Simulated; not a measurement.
# Cd3Te2S: a trial structure relaxed

The task: take a trial cell of Cd3Te2S to zero force and stress.

Method: DFT PBE, scalar-relativistic, plane waves, PAW.

**1. The system as given**

The structure is hexagonal, space group P6/mmm (No. 191). The conventional cell has a = 6.426 Å, b = 6.426 Å, c = 4.554 Å, α = 90.00°, β = 90.00°, γ = 120.00°. Around Cd (site symmetry mmm) lie 4 Te at 2.94 Å and 4 Cd at 3.21 Å and 4 S at 3.94 Å. Around Te (site symmetry -6m2) lie 6 Cd at 2.94 Å. S (site symmetry 6/mmm) has 6 Te at 3.71 Å and 12 Cd at 3.94 Å as nearest neighbours.

Structure file:

```
Cd Te S
1.0
     6.42569    0.00000    0.00000
    -3.21285    5.56481    0.00000
     0.00000    0.00000    4.55449
Cd Te S
3 2 1
Cartesian
  3.2128 0.0000 2.2772
  -1.6064 2.7824 2.2772
  1.6064 2.7824 2.2772
  0.0000 3.7099 0.0000
  3.2128 1.8549 0.0000
  0.0000 0.0000 0.0000
```

The cell is invented: species swapped into a database cell of NdAl2Pt3 (P6/mmm, No. 191), with S on the Nd sites, Te on the Al sites and Cd on the Pt sites. Its size is a rough estimate.

**2. Probe: one point on a coarse mesh**

File input.yaml:

```yaml
crystal:
  lattice:
    - [6.42569263, 0.0, 0.0]
    - [-3.21284631, 5.56481305, 0.0]
    - [0.0, 0.0, 4.55449327]
  atoms:
    - { symbol: Cd, position: [0.5, 0.0, 0.5] }
    - { symbol: Cd, position: [0.0, 0.5, 0.5] }
    - { symbol: Cd, position: [0.5, 0.5, 0.5] }
    - { symbol: Te, position: [0.33333333, 0.66666667, 0.0] }
    - { symbol: Te, position: [0.66666667, 0.33333333, 0.0] }
    - { symbol: S, position: [0.0, 0.0, 0.0] }
basis:
  ecutwfc: 420
kpoints:
  mp_grid: { grid: [3, 3, 4] }
hamiltonian:
  xc: pbe
scf:
  occupations: { method: gaussian, width: 0.1 }
  lower_state_search: "off"
output:
  forces: true
  stress: true
  eigenvalues: true
```

The run is started by

```console
> dft run input.yaml --threads 1 --pin off --max-ram 2048MiB --backend cpu --events-out ev --progress --plain --runs-dir out
```

Standard output, shortened:

```text
[...]
SCF converged after 8 iterations
Free energy (F): -39622.834072 eV
[...]
E sigma→0 (E₀):  -39622.819115 eV
Entropy (-TS):   -0.029914 eV (-4.986 meV/atom)
Fermi energy:    9.589388 eV
[...]
--- Forces (eV/Å), atoms counted from 1 ---
  atom   1  Cd     0.00000000     0.00000000    -0.00000000
  atom   2  Cd     0.00000000     0.00000000    -0.00000000
  atom   3  Cd     0.00000000     0.00000000     0.00000000
  atom   4  Te     0.00000000     0.00000000    -0.00000000
  atom   5  Te    -0.00000000    -0.00000000     0.00000000
  atom   6  S      0.00000000     0.00000000     0.00000000
[...]
--- Stress (GPa, compression-positive) ---
        4.241455       0.000000       0.000000
        0.000000       4.241455      -0.000000
        0.000000      -0.000000       3.442023
  P = ⅓ Tr σ = 3.9750 GPa (39.750 kbar)
--- Band table (eV; the first three rows and the last of 9) ---
[...]
```

Wall time 3.2 s (1 thread of Intel Xeon 6975P-C (Granite Rapids), shared host); peak memory 0.49 GiB.

The probe gives pressure 4.0 GPa, largest force 0.00 eV/Å, gap on this mesh none (metal). The coarse relaxation is skipped.

[end of part 1 of 3]
